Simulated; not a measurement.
# SbPb3: candidate structures, part 3 of 3

2 trial structures of SbPb3 are relaxed, then compared.

DFT PBE, scalar-relativistic, plane waves, PAW.

**10. Relaxing cell and atoms (candidate B)**

The input, input.yaml:

```yaml
crystal:
  lattice:
    - [-2.3921716693, 2.3921716693, 5.3435523002]
    - [2.3921716693, -2.3921716693, 5.3435523002]
    - [2.3921716693, 2.3921716693, -5.3435523002]
  atoms:
    - { symbol: Sb, position: [0.0, 0.0, 0.0] }
    - { symbol: Pb, position: [0.5, 0.5, 0.0] }
    - { symbol: Pb, position: [0.25, 0.75, 0.5] }
    - { symbol: Pb, position: [0.75, 0.25, 0.5] }
basis:
  ecutwfc: 420
kpoints:
  mp_grid: { grid: [14, 14, 14] }
hamiltonian:
  xc: pbe
scf:
  occupations: { method: gaussian, width: 0.1 }
output:
  forces: true
  stress: true
  eigenvalues: true
relax:
  adjacent_minimum: "off"
  f_tol: 0.01
  max_steps: 80
  cell: { stress_tol: 0.05 }
```

The run is started by

```
$ dft run input.yaml --threads 1 --pin off --max-ram 2560MiB --backend cpu --events-out ev --progress --plain --runs-dir out
```

The log of the run:

```text
Warning: RAYON_NUM_THREADS=1 ignored (pool sized by the plan → 1); use --threads N
Engine: dft, x86_64-unknown-linux-gnu
Pseudopotentials: kind: paw
Pseudopotential: Sb, paw, valence charge 15, recommended cutoff 420 eV (normal), Sb.paw
Pseudopotential: Pb, paw, valence charge 14, recommended cutoff 420 eV (normal), Pb.paw
Functional definition: PBE
  parameter kappa = 0.804
  parameter beta = 0.06672455060314922
  exchange = pbe_x(kappa = kappa, mu = beta*pi^2/3)
  correlation = pbe_c(beta = beta)
Crystal: 4 atoms, lattice volume = 122.314 Å³
Basis set: ecut = 420 eV, 2393 PW (Γ), exchange–correlation on 90×90×90 points (8 copies of the dense FFT grid, shifted against one another)
Bands: 35, of which v1, the nominal top of the filled ones, is band 29 counted from 1 (28 counted from 0)
Symmetry: 16 space group operations
Space group: I4/mmm (ITA 139), of the structure as read, at distance tolerance 5.0e-5 Å
k-points: 244 of 2744
Non-local potential: Sb, projectors of the file, l = 0: 2, l = 1: 2, l = 2: 2, l = 3: 2
Non-local potential: Pb, projectors of the file, l = 0: 2, l = 1: 2, l = 2: 2, l = 3: 2
PAW form: soft (Blöchl's): semilocal exchange-correlation on the pseudo side does not see the compensation charge
PAW one-centre angular grid: Sb, 590 points (default); XC on 64 Gauss nodes
PAW one-centre angular grid: Pb, 590 points (default); XC on 64 Gauss nodes
Initial density: superposition of atomic densities (neutral atoms: chi_scale 0, normalization atom), corrected by the library's trained network
Initial wavefunctions: pseudopotential atomic-orbital guess
Functional: x = pbe(κ = 0.804, μ = 0.2195149727645171), c = pbe(β = 0.06672455060314922)
SCF iter   1: F=—  HF=-42203.538743 eV  |F-HF|=—  |Δ(HF+E_count)|=         —  Δρ=1.32e-3  dr2=5.33e-3  ethr=1.77e-3  ⟨swp⟩=9.0  Hψ=42245  notcnv=0  defer=3
preconditioner: auto → Kerker (q_TF=auto, 2.402 Å⁻¹)  [metal: Δε(μ)=0.012 eV  Ē_g=15.212 eV  σ=0.100 eV  W_gap=0.07  n_scr=32 (ndim 8)  ℏωp=23.0 eV  f_vac=0.000  D(μ)=2.44/eV (n_scr^D=14)]
SCF iter   2: F=—  HF=-42203.535731 eV  |F-HF|=—  |Δ(HF+E_count)|=   3.01e-3  Δρ=8.08e-4  dr2=1.82e-3  ethr=9.36e-6  ⟨swp⟩=2.1  Hψ=16081  notcnv=0  defer=3
SCF iter   3: F=—  HF=-42203.535446 eV  |F-HF|=—  |Δ(HF+E_count)|=   2.85e-4  Δρ=2.38e-4  dr2=8.25e-5  ethr=3.18e-6  ⟨swp⟩=2.0  Hψ=9617  notcnv=0  defer=3
SCF iter   4: F=—  HF=-42203.535479 eV  |F-HF|=—  |Δ(HF+E_count)|=   3.33e-5  Δρ=1.30e-4  dr2=1.86e-5  ethr=1.45e-7  ⟨swp⟩=2.1  Hψ=15101  notcnv=0  defer=3
SCF iter   5: F=—  HF=-42203.535479 eV  |F-HF|=—  |Δ(HF+E_count)|=   2.43e-7  Δρ=6.86e-5  dr2=4.43e-6  ethr=3.26e-8  ⟨swp⟩=2.0  Hψ=15123  notcnv=0  defer=3
SCF iter   6: F=—  HF=-42203.535479 eV  |F-HF|=—  |Δ(HF+E_count)|=   8.46e-7  Δρ=2.78e-5  dr2=6.80e-7  ethr=7.77e-9  ⟨swp⟩=3.0  Hψ=14904  notcnv=0  defer=3
SCF iter   7: F=-42203.535478 eV  HF=-42203.535478 eV  |F-HF|=2.79e-8  |Δ(HF+E_count)|=   1.80e-7  Δρ=6.70e-6  dr2=4.30e-8  ethr=1.75e-10  ⟨swp⟩=8.6  Hψ=42406  notcnv=0
SCF 1 converged in 7 iterations: F = -42203.535478 eV  dr2 = 4.30e-8
relax step   1: F+E_penalty+E_count = -42203.53547834 eV  Δ(F+E_penalty+E_count) = +0.000e0 eV  max|allowed force component| = 6.072e-18 eV/Å  Δτ_max = 0.0000 Å  P = +0.978 GPa  Ω = 122.314 Å³  (7 SCF iters, dr2 threshold 1.00e-7 eV, accepted)
Crystal: 4 atoms, lattice volume = 125.605 Å³
Basis set: ecut = 420 eV, 2477 PW (Γ), exchange–correlation on 90×90×90 points (8 copies of the dense FFT grid, shifted against one another)
Initial density: handed on by an earlier stage of this run
Initial wavefunctions: those handed on with the density
iter 1 solved again at ethr=9.10e-7 eV; its pass at ethr=3.10e-3 eV (dr2=5.19e-4 eV) is discarded
SCF iter   1: F=—  HF=-42203.546214 eV  |F-HF|=—  |Δ(HF+E_count)|=         —  Δρ=4.43e-4  dr2=5.49e-4  ethr=9.10e-7  ⟨swp⟩=3.0  Hψ=55995  notcnv=0
preconditioner: auto → Kerker (q_TF=auto, 2.392 Å⁻¹)  [metal: Δε(μ)=0.004 eV  Ē_g=15.140 eV  σ=0.100 eV  W_gap=0.02  n_scr=32 (ndim 8)  ℏωp=22.7 eV  f_vac=0.000  D(μ)=2.51/eV (n_scr^D=14)]
SCF iter   2: F=—  HF=-42203.546136 eV  |F-HF|=—  |Δ(HF+E_count)|=   7.79e-5  Δρ=2.58e-4  dr2=1.56e-4  ethr=9.10e-7  ⟨swp⟩=1.4  Hψ=10491  notcnv=0
SCF iter   3: F=—  HF=-42203.546168 eV  |F-HF|=—  |Δ(HF+E_count)|=   3.22e-5  Δρ=6.51e-5  dr2=5.71e-6  ethr=2.73e-7  ⟨swp⟩=2.1  Hψ=10294  notcnv=0
SCF iter   4: F=—  HF=-42203.546169 eV  |F-HF|=—  |Δ(HF+E_count)|=   8.82e-7  Δρ=1.76e-5  dr2=6.01e-7  ethr=1.00e-8  ⟨swp⟩=2.4  Hψ=14227  notcnv=0
SCF iter   5: F=-42203.546169 eV  HF=-42203.546169 eV  |F-HF|=6.00e-9  |Δ(HF+E_count)|=   1.12e-7  Δρ=4.28e-6  dr2=3.07e-8  ethr=7.02e-10  ⟨swp⟩=6.6  Hψ=37009  notcnv=0
SCF 2 converged in 5 iterations: F = -42203.546169 eV  dr2 = 3.07e-8
relax step   2: F+E_penalty+E_count = -42203.54616947 eV  Δ(F+E_penalty+E_count) = -1.069e-2 eV  max|allowed force component| = 2.602e-18 eV/Å  Δτ_max = 0.0000 Å  P = -0.230 GPa  Ω = 125.605 Å³  energy of the carried Pulay correction = -5.048e-4 eV  (5 SCF iters, dr2 threshold 4.00e-7 eV, accepted)
Crystal: 4 atoms, lattice volume = 125.248 Å³
Basis set: ecut = 420 eV, 2469 PW (Γ), exchange–correlation on 90×90×90 points (8 copies of the dense FFT grid, shifted against one another)
iter 1 solved again at ethr=3.21e-7 eV; its pass at ethr=3.10e-3 eV (dr2=1.83e-4 eV) is discarded
SCF iter   1: F=—  HF=-42203.548296 eV  |F-HF|=—  |Δ(HF+E_count)|=         —  Δρ=1.28e-4  dr2=2.95e-5  ethr=3.21e-7  ⟨swp⟩=3.2  Hψ=49960  notcnv=0
preconditioner: auto → Kerker (q_TF=auto, 2.393 Å⁻¹)  [metal: Δε(μ)=0.002 eV  Ē_g=15.137 eV  σ=0.100 eV  W_gap=0.01  n_scr=32 (ndim 8)  ℏωp=22.7 eV  f_vac=0.000  D(μ)=2.51/eV (n_scr^D=14)]
SCF iter   2: F=—  HF=-42203.548294 eV  |F-HF|=—  |Δ(HF+E_count)|=   2.52e-6  Δρ=8.34e-5  dr2=1.31e-5  ethr=5.17e-8  ⟨swp⟩=1.0  Hψ=8540  notcnv=0
SCF iter   3: F=-42203.548292 eV  HF=-42203.548292 eV  |F-HF|=2.33e-8  |Δ(HF+E_count)|=   1.54e-6  Δρ=1.08e-5  dr2=1.68e-7  ethr=7.02e-10  ⟨swp⟩=6.2  Hψ=44554  notcnv=0
SCF 3 converged in 3 iterations: F = -42203.548292 eV  dr2 = 1.68e-7
relax step   3: F+E_penalty+E_count = -42203.54829228 eV  Δ(F+E_penalty+E_count) = -2.123e-3 eV  max|allowed force component| = 8.674e-19 eV/Å  Δτ_max = 0.0000 Å  P = -0.127 GPa  Ω = 125.248 Å³  energy of the carried Pulay correction = -4.495e-4 eV  (3 SCF iters, dr2 threshold 4.00e-7 eV, accepted)
Crystal: 4 atoms, lattice volume = 123.979 Å³
Basis set: ecut = 420 eV, 2445 PW (Γ), exchange–correlation on 90×90×90 points (8 copies of the dense FFT grid, shifted against one another)
iter 1 solved again at ethr=1.31e-6 eV; its pass at ethr=3.10e-3 eV (dr2=7.45e-4 eV) is discarded
SCF iter   1: F=—  HF=-42203.554998 eV  |F-HF|=—  |Δ(HF+E_count)|=         —  Δρ=7.81e-4  dr2=9.60e-4  ethr=1.31e-6  ⟨swp⟩=3.0  Hψ=57192  notcnv=0
preconditioner: auto → Kerker (q_TF=auto, 2.397 Å⁻¹)  [metal: Δε(μ)=0.004 eV  Ē_g=15.159 eV  σ=0.100 eV  W_gap=0.02  n_scr=30 (ndim 8)  ℏωp=22.9 eV  f_vac=0.000  D(μ)=2.22/eV (n_scr^D=10)]
SCF iter   2: F=—  HF=-42203.554953 eV  |F-HF|=—  |Δ(HF+E_count)|=   4.52e-5  Δρ=5.16e-4  dr2=4.30e-4  ethr=1.31e-6  ⟨swp⟩=1.0  Hψ=8540  notcnv=0
SCF iter   3: F=—  HF=-42203.554932 eV  |F-HF|=—  |Δ(HF+E_count)|=   2.14e-5  Δρ=6.53e-5  dr2=5.41e-6  ethr=7.55e-7  ⟨swp⟩=2.0  Hψ=10081  notcnv=0
SCF iter   4: F=—  HF=-42203.554982 eV  |F-HF|=—  |Δ(HF+E_count)|=   5.10e-5  Δρ=2.38e-5  dr2=6.87e-7  ethr=9.49e-9  ⟨swp⟩=2.0  Hψ=13675  notcnv=0
SCF iter   5: F=-42203.554983 eV  HF=-42203.554983 eV  |F-HF|=1.93e-9  |Δ(HF+E_count)|=   2.61e-7  Δρ=4.71e-6  dr2=5.07e-8  ethr=7.02e-10  ⟨swp⟩=7.2  Hψ=38471  notcnv=0
SCF 4 converged in 5 iterations: F = -42203.554983 eV  dr2 = 5.07e-8
relax step   4: F+E_penalty+E_count = -42203.55498275 eV  Δ(F+E_penalty+E_count) = -6.690e-3 eV  max|allowed force component| = 8.674e-18 eV/Å  Δτ_max = 0.0000 Å  P = +0.269 GPa  Ω = 123.979 Å³  energy of the carried Pulay correction = -2.485e-4 eV  (5 SCF iters, dr2 threshold 4.00e-7 eV, accepted)
Crystal: 4 atoms, lattice volume = 124.859 Å³
iter 1 solved again at ethr=5.05e-7 eV; its pass at ethr=3.10e-3 eV (dr2=2.88e-4 eV) is discarded
SCF iter   1: F=—  HF=-42203.555449 eV  |F-HF|=—  |Δ(HF+E_count)|=         —  Δρ=1.12e-4  dr2=3.66e-5  ethr=5.05e-7  ⟨swp⟩=3.0  Hψ=47175  notcnv=0
preconditioner: auto → Kerker (q_TF=auto, 2.394 Å⁻¹)  [metal: Δε(μ)=0.006 eV  Ē_g=15.140 eV  σ=0.100 eV  W_gap=0.04  n_scr=30 (ndim 8)  ℏωp=22.8 eV  f_vac=0.000  D(μ)=2.22/eV (n_scr^D=10)]
SCF iter   2: F=—  HF=-42203.555491 eV  |F-HF|=—  |Δ(HF+E_count)|=   4.17e-5  Δρ=6.40e-5  dr2=1.06e-5  ethr=6.42e-8  ⟨swp⟩=2.0  Hψ=14115  notcnv=0
SCF iter   3: F=—  HF=-42203.555489 eV  |F-HF|=—  |Δ(HF+E_count)|=   1.22e-6  Δρ=1.63e-5  dr2=3.66e-7  ethr=1.87e-8  ⟨swp⟩=2.2  Hψ=10577  notcnv=0
SCF iter   4: F=-42203.555489 eV  HF=-42203.555489 eV  |F-HF|=4.37e-11  |Δ(HF+E_count)|=   7.25e-8  Δρ=4.55e-6  dr2=3.77e-8  ethr=3.44e-10  ⟨swp⟩=7.0  Hψ=37850  notcnv=0
SCF 5 converged in 4 iterations: F = -42203.555489 eV  dr2 = 3.77e-8
relax step   5: F+E_penalty+E_count = -42203.55548946 eV  Δ(F+E_penalty+E_count) = -5.067e-4 eV  max|allowed force component| = 9.975e-18 eV/Å  Δτ_max = 0.0000 Å  P = -0.037 GPa  Ω = 124.859 Å³  energy of the carried Pulay correction = -3.829e-4 eV  (4 SCF iters, dr2 threshold 1.96e-7 eV, accepted)
Initial wavefunctions: pseudopotential atomic-orbital guess (no wavefunctions were taken with the density)
iter 1 solved again at ethr=8.10e-8 eV; its pass at ethr=3.10e-3 eV (dr2=4.61e-5 eV) is discarded
SCF iter   1: F=—  HF=-42203.555849 eV  |F-HF|=—  |Δ(HF+E_count)|=         —  Δρ=6.56e-5  dr2=7.88e-7  ethr=8.10e-8  ⟨swp⟩=3.6  Hψ=67157  notcnv=0
preconditioner: auto → Kerker (q_TF=auto, 2.394 Å⁻¹)  [metal: Δε(μ)=0.007 eV  Ē_g=15.138 eV  σ=0.100 eV  W_gap=0.04  n_scr=30 (ndim 8)  ℏωp=22.8 eV  f_vac=0.000  D(μ)=2.22/eV (n_scr^D=10)]
SCF iter   2: F=—  HF=-42203.555883 eV  |F-HF|=—  |Δ(HF+E_count)|=   3.39e-5  Δρ=3.46e-5  dr2=2.17e-7  ethr=1.38e-9  ⟨swp⟩=2.2  Hψ=14816  notcnv=0
SCF iter   3: F=—  HF=-42203.555885 eV  |F-HF|=—  |Δ(HF+E_count)|=   1.84e-6  Δρ=3.28e-6  dr2=6.23e-9  ethr=3.80e-10  ⟨swp⟩=2.0  Hψ=13756  notcnv=0
SCF iter   4: F=—  HF=-42203.555885 eV  |F-HF|=—  |Δ(HF+E_count)|=   6.60e-9  Δρ=7.03e-7  dr2=9.38e-10  ethr=1.09e-11  ⟨swp⟩=2.0  Hψ=15510  notcnv=0
SCF iter   5: F=—  HF=-42203.555885 eV  |F-HF|=—  |Δ(HF+E_count)|=  1.09e-10  Δρ=3.06e-7  dr2=1.82e-10  ethr=1.65e-12  ⟨swp⟩=2.2  Hψ=15084  notcnv=0
SCF iter   6: F=-42203.555885 eV  HF=-42203.555885 eV  |F-HF|=7.28e-12  |Δ(HF+E_count)|=  2.91e-11  Δρ=5.97e-8  dr2=8.95e-12  ethr=1.00e-12  ⟨swp⟩=6.2  Hψ=34599  notcnv=0
SCF 6 converged in 6 iterations: F = -42203.555885 eV  dr2 = 8.95e-12
relax step   6: F+E_penalty+E_count = -42203.55588491 eV  Δ(F+E_penalty+E_count) = -3.955e-4 eV  max|allowed force component| = 2.602e-18 eV/Å  Δτ_max = 0.0000 Å  P = -0.041 GPa  Ω = 124.859 Å³  stress off target by 4.80e-2 GPa  SCF on the basis re-selected at this cell (its energy is not comparable with the rows above)  (6 SCF iters)
basis re-selected at this cell: Δ(F+E_penalty+E_count) = -3.955e-4 eV, ΔP = -0.003 GPa vs the last step (what re-selecting the basis moved, of the pressure what is left beyond the Pulay correction that the steps carried, after the strain that the cell walked since its last selection, with what the two solves' SCF thresholds leave and, on support functions, any second-order correction that the steps lacked; it is no measure of the basis error at this ecutwfc). This SCF's stress stands 4.80e-2 GPa from its target on what of the cell is left free (relax.cell.stress_tol is 5.00e-2 GPa) and its largest allowed force component is 2.60e-18 eV/Å (relax.f_tol is 1.00e-2 eV/Å): within both
SCF converged after 6 iterations
Free energy (F): -42203.555885 eV
Harris-Foulkes:  -42203.555885 eV  (|F-HF|=7.28e-12)
Internal energy: -42203.544800 eV  (E = F + TS)
E sigma→0 (E₀):  -42203.550342 eV
Entropy (-TS):   -0.011085 eV (-2.771 meV/atom)
Fermi energy:    10.358030 eV
--- Per-component energies (eV) ---
  E_band       = -299.831693
  E_kinetic    = 1070.476312
  E_local      = -4661.835890  (includes V_loc(G=0)·N_el)
  E_nonlocal   = 1410.240619
  E_hartree    = 1934.554827
  E_xc         = -800.126895
  E_vxc        = -492.695582  (∫ρ·V_xc dr)
  E_paw        = -35789.982465  (= ΣΔE_a)
  E_vpaw       = -1495.127058  (= ΣTr[D̂ρ^β])
  E_aug_tail   = 0.000146  (compensation charges beyond the density's cutoff)
  E_ewald      = -5366.871454
  E_smearing   = -0.011085  (= −TS)
  E_closure    = -0.000000  (closes the sum)
  Σ components = -42203.555885   (vs F -42203.555885, Δ=0.00e0)
--- Forces (eV/Å), atoms counted from 1 ---
  atom   1  Sb    -0.00000000     0.00000000     0.00000000
  atom   2  Pb     0.00000000     0.00000000    -0.00000000
  atom   3  Pb     0.00000000     0.00000000     0.00000000
  atom   4  Pb     0.00000000     0.00000000     0.00000000
  max |Σ_I F_I| component: 3.47e-18 eV/Å
--- Stress (GPa, compression-positive) ---
       -0.048006      -0.000000      -0.000000
       -0.000000      -0.048006       0.000000
        0.000000       0.000000      -0.026162
  P = ⅓ Tr σ = -0.0407 GPa (-0.407 kbar)
--- Band table (eV; the first three rows and the last of 244) ---
  k-point 0: bands = ["-18.6331", "-18.6326", "-18.6317", "-18.6317", "-18.6317", "-6.9649", "-6.8697", "-6.8528", "-6.8090", "-6.8090", "-6.8076", "-6.8076", "-6.7381", "-6.7013", "-6.6950", "-6.6805", "-6.6495", "-6.6207", "-6.6207", "-6.5627", "-1.3537", "2.9415", "3.4901", "3.7006", "6.6422", "8.2742", "8.2742", "8.8464", "8.8464", "10.1635", "10.4958", "12.1836", "12.1836", "15.4992", "16.5134"]
  k-point 1: bands = ["-18.6330", "-18.6326", "-18.6317", "-18.6317", "-18.6317", "-6.9562", "-6.8652", "-6.8508", "-6.8119", "-6.8075", "-6.8061", "-6.8051", "-6.7346", "-6.7009", "-6.6987", "-6.6796", "-6.6529", "-6.6251", "-6.6234", "-6.5715", "-1.2903", "2.9234", "3.4094", "3.5696", "6.7158", "8.0100", "8.4452", "8.5197", "9.1336", "10.6499", "10.8316", "11.5710", "12.2751", "15.7689", "16.1618"]
  k-point 2: bands = ["-18.6331", "-18.6324", "-18.6318", "-18.6317", "-18.6316", "-6.9351", "-6.8496", "-6.8461", "-6.8193", "-6.8036", "-6.8020", "-6.7981", "-6.7253", "-6.7111", "-6.7003", "-6.6770", "-6.6618", "-6.6368", "-6.6364", "-6.5887", "-1.1002", "2.8049", "3.2548", "3.2854", "6.9269", "7.4850", "7.8162", "9.1335", "9.9116", "10.4871", "11.5307", "11.5394", "12.5716", "14.7407", "15.6363"]
  k-point 243: bands = ["-18.6330", "-18.6327", "-18.6317", "-18.6317", "-18.6317", "-6.9561", "-6.9065", "-6.9065", "-6.8967", "-6.8397", "-6.8028", "-6.7217", "-6.7217", "-6.7103", "-6.6656", "-6.6592", "-6.6206", "-6.6013", "-6.6013", "-6.5627", "0.0109", "0.1486", "3.3011", "3.5887", "6.8961", "6.8961", "10.6994", "11.4552", "11.4552", "12.0699", "12.2325", "12.3186", "13.6360", "13.6360", "14.2048"]
--- Relaxed structure (5 steps of the walk, 5 accepted, 1 SCFs on fresh bases) ---
  F+E_penalty+E_count = -42203.55588491 eV   max|allowed force component| = 2.602e-18 eV/Å   (the final SCF, on the basis selected at the relaxed cell)
  cell:  # Å, volume = 124.8589 Å³
    - [-2.4700586497943777, 2.4700586497943777, 5.116168236701505]
    - [2.4700586497943777, -2.4700586497943777, 5.116168236701505]
    - [2.4700586497943777, 2.4700586497943777, -5.116168236701505]
  atoms:
    - { symbol: Sb, position: [1.8869458095699486e-36, 7.815100561302204e-35, 8.003795142259199e-35] }
    - { symbol: Pb, position: [0.5, 0.5, 1.5453730941953482e-34] }
    - { symbol: Pb, position: [0.24999999999999994, 0.7500000000000001, 0.5000000000000001] }
    - { symbol: Pb, position: [0.7500000000000001, 0.24999999999999994, 0.5000000000000001] }
```

Run time: 2.7 min. Hardware: 1 thread of Intel Xeon 6975P-C (Granite Rapids), shared host; peak memory 1 GiB.

Relaxation path:

| step | E - E(step 1) (eV/cell) | largest force component (eV/Å) | pressure (GPa) | volume (Å³) |
| --- | --- | --- | --- | --- |
| 1 | 0.0000 | 0.0000 | 0.98 | 122.31 |
| 2 | -0.0107 | 0.0000 | -0.23 | 125.61 |
| 3 | -0.0128 | 0.0000 | -0.13 | 125.25 |
| 4 | -0.0195 | 0.0000 | 0.27 | 123.98 |
| 5 | -0.0200 | 0.0000 | -0.04 | 124.86 |
| 6 | -0.0204 | 0.0000 | -0.04 | 124.86 |

Step 1 is the start. Step 6 repeats the geometry before it on a plane-wave basis chosen anew for that cell, so its energy need not be comparable with the rows above.

Lengths and angles in the start's conventional setting:

|  | before | after | change |
| --- | --- | --- | --- |
| a (Å) | 4.784 | 4.940 | +3.3 % |
| b (Å) | 4.784 | 4.940 | +3.3 % |
| c (Å) | 10.687 | 10.232 | -4.3 % |
| volume (Å³/atom) | 30.58 | 31.21 | +2.1 % |
| shortest distance (Å) | 3.383 | 3.493 | +3.3 % |
| space group (0.01 Å) | I4/mmm | I4/mmm | same |

Forces and stress were held to the start's 16 operations: a distortion of lower symmetry was not tested.

**11. Variant: n_extra_bands 4**

The input, input.yaml:

```yaml
crystal:
  lattice:
    - [-2.4700586498, 2.4700586498, 5.1161682367]
    - [2.4700586498, -2.4700586498, 5.1161682367]
    - [2.4700586498, 2.4700586498, -5.1161682367]
  atoms:
    - { symbol: Sb, position: [0.0, 0.0, 0.0] }
    - { symbol: Pb, position: [0.5, 0.5, 0.0] }
    - { symbol: Pb, position: [0.25, 0.75, 0.5] }
    - { symbol: Pb, position: [0.75, 0.25, 0.5] }
basis:
  ecutwfc: 420
kpoints:
  mp_grid: { grid: [14, 14, 14] }
hamiltonian:
  xc: pbe
scf:
  occupations: { method: gaussian, width: 0.1 }
  n_extra_bands: 4
output:
  forces: true
  eigenvalues: true
  stress: true
```

The run is started by

```
$ dft run input.yaml --threads 1 --pin off --max-ram 2560MiB --backend cpu --events-out ev --progress --plain --runs-dir out
```

The log of the run, cut to the lines that bear on the results:

```text
Warning: RAYON_NUM_THREADS=1 ignored (pool sized by the plan → 1); use --threads N
scf.n_extra_bands = 4 over 29 filled bands (N_el = 57.0): the run solves 33 bands
[...]
[... 4 set-up lines as earlier in the session ...]
[...]
Crystal: 4 atoms, lattice volume = 124.859 Å³
[...]
--- Forces (eV/Å), atoms counted from 1 ---
  atom   1  Sb     0.00000000     0.00000000     0.00000000
  atom   2  Pb     0.00000000     0.00000000     0.00000000
  atom   3  Pb     0.00000000     0.00000000     0.00000000
  atom   4  Pb     0.00000000    -0.00000000     0.00000000
[...]
--- Stress (GPa, compression-positive) ---
       -0.047984       0.000000       0.000000
        0.000000      -0.047984       0.000000
        0.000000       0.000000      -0.026125
  P = ⅓ Tr σ = -0.0407 GPa (-0.407 kbar)
--- Band table (eV; the first three rows and the last of 244) ---
[...]
```

It took 26 s on 1 thread of Intel Xeon 6975P-C (Granite Rapids), shared host; peak memory 0.93 GiB.

```tsv
run	ending	energy change	pressure (GPa)	gap (eV)	force (eV/Å)	cycles	time
step 10	converged	0	0.0	0.00	0.00	-	2.7 min
variant	converged	0.0 meV/atom	0.0	0.00	0.00	7	26 s
```

With the changed band count the energy agrees within 0.5 meV/atom.

**12. Ranking**

What follows sums up all 3 parts.

Formation energies count from the elements, computed with the same settings in runs not shown here.

```
candidate                                 start  space group at the end  atoms  volume (Å³/atom)  energy above the lowest (meV/atom)  gap on the mesh (eV)  formation energy (eV/atom)
        B  TiAl3 (D0_22) type (I4/mmm, No. 139)                  I4/mmm      4             31.21                                 0.0                  0.00                      +0.044
        A     BiF3 (D0_3) type (Fm-3m, No. 225)                   Fm-3m      4             30.83                                31.6                  0.00                      +0.075
```

In words: B (I4/mmm) is lowest, 32 meV/atom under A. The ranking holds among these candidates alone. The lowest formation energy here, +0.04 eV/atom, is positive, so the elements lie lower than the structures tried; another structure of the compound can lie lower. Spin-orbit coupling is left out for Pb, Sb.
